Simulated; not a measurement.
Here is an input file for CH₈ClPSi₂, SMILES C[SiH](P)[SiH2]Cl. Write the same calculation for the Python package.

```yaml
crystal:
  periodic: [false, false, false]
  atoms:
    - { symbol: C, position_ang: [-1.1935, -0.9928, 0.6296] }
    - { symbol: Si, position_ang: [-0.268, 0.0659, -0.573] }
    - { symbol: P, position_ang: [-0.723, 2.1979, -0.0991] }
    - { symbol: Si, position_ang: [1.9785, -0.4009, -0.4194] }
    - { symbol: Cl, position_ang: [3.0708, 0.7035, -1.754] }
    - { symbol: H, position_ang: [-1.0395, -2.0563, 0.4207] }
    - { symbol: H, position_ang: [-2.2702, -0.8022, 0.5763] }
    - { symbol: H, position_ang: [-0.8749, -0.8072, 1.6604] }
    - { symbol: H, position_ang: [-0.7762, -0.1937, -1.9465] }
    - { symbol: H, position_ang: [-0.509, 2.1334, 1.2977] }
    - { symbol: H, position_ang: [-2.1298, 2.0742, -0.0194] }
    - { symbol: H, position_ang: [2.4918, -0.0869, 0.9413] }
    - { symbol: H, position_ang: [2.2431, -1.8348, -0.7145] }
basis:
  gaussian: { orbitals: def2-SVPD }
hamiltonian:
  xc: { name: B97 }
```

On the command line:
```console
$ dft run input.yaml --threads 1 --pin off --max-ram 4096MiB --backend cpu --events-out ev --progress --plain --runs-dir out
Engine: dft, aarch64-unknown-linux-gnu
Functional definition: B97
  parameter cx = 0.1943
  parameter cx0 = 0.8094
  parameter cx1 = 0.5073
  parameter cx2 = 0.7481
  parameter css0 = 0.1737
  parameter css1 = 2.3487
  parameter css2 = -2.4868
  parameter cos0 = 0.9454
  parameter cos1 = 0.7471
  parameter cos2 = -4.5961
  exchange = spin_sum(e_x_unif_s*poly(b97_u_x, cx0, cx1, cx2)) + cx*exact_x
  correlation = spin_sum(e_c_pw_same_spin*poly(b97_u_same, css0, css1, css2))
      + integral(e_c_pw_opposite_spin*poly(b97_u_opposite, cos0, cos1, cos2))
1676 factors; their error is unknown
mean field evaluation 1: about -38713.1457 eV, gradient 4.4e1 eV
mean field evaluation 2: about -38710.1201 eV, gradient 5.3e1 eV
mean field evaluation 4: about -38717.9939 eV, gradient 2.0e0 eV
mean field evaluation 8: about -38718.0058 eV, gradient 1.3e-1 eV
mean field evaluation 16: about -38718.2164 eV, gradient 1.6e-4 eV
mean field -38718.21643543 eV, -1422.8682098522 hartree, gradient 5.6e-5 eV, S^2 0.000000; 0 other end points of the search recorded, 0 dependent functions left out
reference -38718.21647273 eV, -1422.8682112232 hartree; 37, 37 occupied and 146, 146 virtual orbitals, 1676 factors
Total energy: -38718.21647273 eV, -1422.8682112232 hartree
```

The script, `energy.py`:
```python
'''Electronic structure of the CH8ClPSi2 molecule.'''

import sys

import dft as az

GEOMETRY = '''
C    -1.19350   -0.99280    0.62960
Si   -0.26800    0.06590   -0.57300
P    -0.72300    2.19790   -0.09910
Si    1.97850   -0.40090   -0.41940
Cl    3.07080    0.70350   -1.75400
H    -1.03950   -2.05630    0.42070
H    -2.27020   -0.80220    0.57630
H    -0.87490   -0.80720    1.66040
H    -0.77620   -0.19370   -1.94650
H    -0.50900    2.13340    1.29770
H    -2.12980    2.07420   -0.01940
H     2.49180   -0.08690    0.94130
H     2.24310   -1.83480   -0.71450
'''


def main() -> None:
    molecule = az.Crystal.molecule()
    for line in GEOMETRY.strip().splitlines():
        symbol, *xyz = line.split()
        molecule = molecule.atom(symbol, [float(v) for v in xyz])

    job = molecule.calculation()
    job = job.basis(gaussian='def2-SVPD')
    job = job.functional(az.LibraryFunctional('B97'))
    try:
        r = job.run().report
    except az.DftError as error:
        sys.exit(f'{type(error).__name__}: {error}')

    print(f'E = {r["free_energy_ev"]:.6f} eV = {r["free_energy_ev"] / 27.211386246:.7f} Ha')
    print('converged:', r['converged'], ' doubts:', r['published_state_doubts'] or 'none')


if __name__ == '__main__':
    main()
```

```console
$ python energy.py
E = -38718.216473 eV = -1422.8682112 Ha
converged: True  doubts: none
```

What to keep in mind:
- Total energies depend on the basis set; only differences at equal settings carry meaning.
- The geometry is a force-field or estimated start, not a minimum of this method, and the basis set is short of its limit.
- Run time: 20 s on 1 thread of Arm Neoverse V2, on a shared host, peak memory 0.6 GiB.

(Lines on the test bed's own set-up are left out of the output.)
